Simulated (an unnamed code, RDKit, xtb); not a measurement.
# Isomers of C2H8FNSi2, a sample narrowed down, part 2 of 2

A sample of isomers of C2H8FNSi2 is drawn. Aim: find which of them has the lowest free energy at 298.15 K, then its properties. The sample is small against all isomers, and the most stable one of this formula need not be in it.

xtb, the unnamed code and PySCF; isolated molecules. The steps go on from the part before.

## (10) c582b at MP2/def2-TZVPP

input.yaml

```yaml
crystal:
  periodic: [false, false, false]
  atoms:
    - {symbol: C, position_ang: [-1.043105, -3.423833, 2.331847]}
    - {symbol: C, position_ang: [-0.160016, -2.700473, 1.613201]}
    - {symbol: F, position_ang: [-1.998864, -2.774962, -0.497920]}
    - {symbol: N, position_ang: [-0.430341, -0.452450, -0.277065]}
    - {symbol: Si, position_ang: [-0.499677, -2.182265, -0.146628]}
    - {symbol: Si, position_ang: [-0.070914, 0.527012, -1.693465]}
    - {symbol: H, position_ang: [-0.849127, -3.724129, 3.376374]}
    - {symbol: H, position_ang: [-2.003983, -3.745846, 1.894963]}
    - {symbol: H, position_ang: [0.793874, -2.399779, 2.086053]}
    - {symbol: H, position_ang: [0.431734, -2.748623, -1.171785]}
    - {symbol: H, position_ang: [-0.781289, 0.053683, 0.544118]}
    - {symbol: H, position_ang: [-1.287817, 1.217197, -2.254621]}
    - {symbol: H, position_ang: [0.490936, -0.402767, -2.729874]}
    - {symbol: H, position_ang: [0.940452, 1.593422, -1.363157]}
basis:
  gaussian:
    orbitals: def2-TZVPP
correlation:
  method: mp2
  frozen_orbitals: {C: 1, "N": 1, F: 1, Si: 5, H: 0}
```

The run is started by

```console
dft run input.yaml --threads 2 --pin off --max-ram 5220MiB --events-out events.jsonl --progress --plain --runs-dir runs
```

The program printed:

```text
Warning: RAYON_NUM_THREADS=2 ignored (pool sized by the plan → 2); use --threads N
Functional definition: HF
  name "HF"
  exchange = exact_x
  correlation = 0
1878 factors; integrals over basis functions are off by at most 1.3e-3 eV
mean field evaluation 1: about -22100.6428 eV, gradient 4.7e1 eV
mean field evaluation 2: about -22100.9469 eV, gradient 4.7e1 eV
mean field evaluation 4: about -22105.9029 eV, gradient 4.6e0 eV
mean field evaluation 8: about -22105.9830 eV, gradient 2.1e-1 eV
mean field -22105.98318813 eV, -812.3798981903 hartree, gradient 8.6e-6 eV, S^2 0.000000; 0 other end points of the search recorded, 0 dependent functions left out; unrestricted orbitals would lower it
mean field evaluation 16: about -22105.8947 eV, gradient 1.6e0 eV
14 core orbitals not correlated: weight in the atoms' cores, before any rotation towards them, 1.000 or more for the frozen orbitals, at most 0.000 for the correlated occupied ones
reference -22105.98318813 eV, -812.3798981903 hartree; 18, 18 occupied and 288, 288 virtual orbitals, 1878 factors
second order -28.00321053 eV of doubles, -0.00000000 eV of singles
Total energy: -22133.98639867 eV, -813.4089971961 hartree
```

It took 30 s on 2 threads of Intel Xeon at 2.50GHz (Skylake/Cascade Lake), shared host; peak memory 0.96 GiB.

## (11) c063d at CCSD(T)/def2-SVP

input.yaml

```yaml
crystal:
  periodic: [false, false, false]
  atoms:
    - {symbol: C, position_ang: [-1.665478, -0.975819, -2.291808]}
    - {symbol: C, position_ang: [-0.354999, -0.662932, -2.357108]}
    - {symbol: F, position_ang: [-2.473335, -1.671885, 1.089142]}
    - {symbol: "N", position_ang: [-0.325447, 0.053117, 0.582192]}
    - {symbol: Si, position_ang: [0.672847, -0.231184, -0.846566]}
    - {symbol: Si, position_ang: [-1.021422, -1.119588, 1.648088]}
    - {symbol: H, position_ang: [-2.209713, -0.997295, -1.331279]}
    - {symbol: H, position_ang: [-2.249099, -1.240189, -3.190922]}
    - {symbol: H, position_ang: [0.141133, -0.672134, -3.346974]}
    - {symbol: H, position_ang: [1.611352, -1.360574, -0.515145]}
    - {symbol: H, position_ang: [1.478663, 1.012993, -1.111965]}
    - {symbol: H, position_ang: [-0.719526, 0.998130, 0.649934]}
    - {symbol: H, position_ang: [-1.310330, -0.487385, 2.974559]}
    - {symbol: H, position_ang: [-0.099603, -2.294781, 1.720132]}
basis:
  gaussian: {orbitals: def2-SVP}
total_charge: 0
correlation: {method: ccsd_t, frozen_orbitals: {C: 1, "N": 1, F: 1, Si: 5, H: 0}}
```

The run is started by

```console
dft run input.yaml --threads 2 --pin off --max-ram 5220MiB --events-out events.jsonl --progress --plain --runs-dir runs
```

The program printed, shortened:

```text
Warning: RAYON_NUM_THREADS=2 ignored (pool sized by the plan → 2); use --threads N
Functional definition: HF
  name "HF"
[...]
1306 factors; integrals over basis functions are off by at most 1.4e-3 eV
[...]
mean field -22092.43567251 eV, -811.8820361742 hartree, gradient 2.5e-6 eV, S^2 0.000000; 0 other end points of the search recorded, 0 dependent functions left out; unrestricted orbitals would lower it
14 core orbitals not correlated: weight in the atoms' cores, before any rotation towards them, 1.000 or more for the frozen orbitals, at most 0.000 for the correlated occupied ones
reference -22092.43567251 eV, -811.8820361742 hartree; 18, 18 occupied and 100, 100 virtual orbitals, 1306 factors
second order -22.17002643 eV of doubles, -0.00000000 eV of singles
cycle   1  -23.11243469 eV  change   -9.4e-1 eV  update   1.1e-1
[...]
cycle   9  -23.91382069 eV  change   -1.1e-5 eV  update   1.8e-5
perturbative correction -0.66879562 eV, -0.0245777858 hartree
Total energy: -22117.01828883 eV, -812.7854306609 hartree
```

Wall time 41 s (2 threads of Intel Xeon at 2.50GHz (Skylake/Cascade Lake), shared host); peak memory 0.87 GiB.

For c582b, c063d the log finds that unrestricted Hartree-Fock orbitals lie lower, a sign to watch the closed-shell reference there.

## (12) Free energies and the winner

Energies in kcal/mol from c582b; G adds the thermal terms to the CCSD(T)/def2-SVP + MP2/def2-TZVPP - MP2/def2-SVP energy. The columns left of the relaxed level are at the tight-binding geometries.

| label | SMILES | spin | GFN2-xTB | HF/STO-3G | r2SCAN-D4/def2-SVP | PBE-D3(BJ)/def2-SVP | HF/def2-SVP | MP2/def2-SVP | CCSD(T)/def2-SVP + MP2/def2-TZVPP - MP2/def2-SVP | G | share at equilibrium | T1 |
| --- | --- | --- | --- | --- | --- | --- | --- | --- | --- | --- | --- | --- |
| c582b | C=C[Si@@H](F)N[SiH3] | singlet | 0.0 | 0.0 | 0.0 | 0.0 | 0.0 | 0.0 | 0.0 | 0.0 | 88.0 % | 0.012 |
| c063d | C=C[SiH2]N[SiH2]F | singlet | -2.3 | 3.0 | 3.3 | 0.4 | 1.6 | 0.7 | 0.6 | 1.2 | 12.0 % | 0.012 |
| c047c | C=CN([SiH3])[SiH2]F | singlet | -15.0 | 5.6 | 10.1 | 9.6 | 14.5 | 10.8 | 13.7 | 13.9 | < 0.1 % | 0.012 |

Lowest found: c582b, `C=C[Si@@H](F)N[SiH3]`, a singlet. Bond lengths: C1–C2 1.349 Å, C2–Si5 1.866 Å, F3–Si5 1.650 Å, N4–Si5 1.736 Å, N4–Si6 1.759 Å, C1–H7 1.104 Å, C1–H8 1.104 Å, C2–H9 1.106 Å, Si5–H10 1.496 Å, N4–H11 1.026 Å, Si6–H12 1.507 Å, Si6–H13 1.501 Å, Si6–H14 1.506 Å. Some angles: C1–C2–Si5 122.2°, C2–Si5–F3 105.5°, C2–Si5–N4 109.9°, F3–Si5–N4 112.2°, Si5–N4–Si6 128.6°, C1–C2–H9 118.9°, Si5–C2–H9 119.0°, C2–C1–H7 122.3°, C2–C1–H8 121.0°, C2–Si5–H10 115.3°.

```xyz
14

C    -1.0431   -3.4238    2.3318
C    -0.1600   -2.7005    1.6132
F    -1.9989   -2.7750   -0.4979
N    -0.4303   -0.4525   -0.2771
Si   -0.4997   -2.1823   -0.1466
Si   -0.0709    0.5270   -1.6935
H    -0.8491   -3.7241    3.3764
H    -2.0040   -3.7458    1.8950
H     0.7939   -2.3998    2.0861
H     0.4317   -2.7486   -1.1718
H    -0.7813    0.0537    0.5441
H    -1.2878    1.2172   -2.2546
H     0.4909   -0.4028   -2.7299
H     0.9405    1.5934   -1.3632
```

## (13) Results

What follows sums up all 2 parts.

| quantity | value |
| --- | --- |
| lowest structure found | C=C[Si@@H](F)N[SiH3], singlet |
| next finalist | C=C[SiH2]N[SiH2]F, singlet, 1.2 kcal/mol higher in G |
| share at equilibrium, among the finalists | 88.0 % |
| funnel | 11 starts, 11 minima at GFN2-xTB, 8 screening runs, 3 relaxed, 3 ranked |

**Reading.** The lowest structure found is `C=C[Si@@H](F)N[SiH3]`. Its margin of 1.2 kcal/mol is inside the likely error of CCSD(T)/def2-SVP + MP2/def2-TZVPP - MP2/def2-SVP with harmonic terms (about 1.5 kcal/mol), so the order of the first two is not settled. HF/STO-3G, r2SCAN-D4/def2-SVP, PBE-D3(BJ)/def2-SVP, HF/def2-SVP and MP2/def2-SVP already put its bonding pattern lowest among the structures in one piece; GFN2-xTB favours the singlet C=CN([SiH3])[SiH2]F (c047b, not a finalist). 5 minima inside the window were never screened. The search is not exhaustive (a finite list of starts, one conformer a finalist), so a lower isomer can't be ruled out. Only 3 drawn patterns were tried, so whole families of isomers are missing, and the result ranks this sample alone. The lowest isomer need not be the one that is made and kept in a bottle, which depends on barriers.
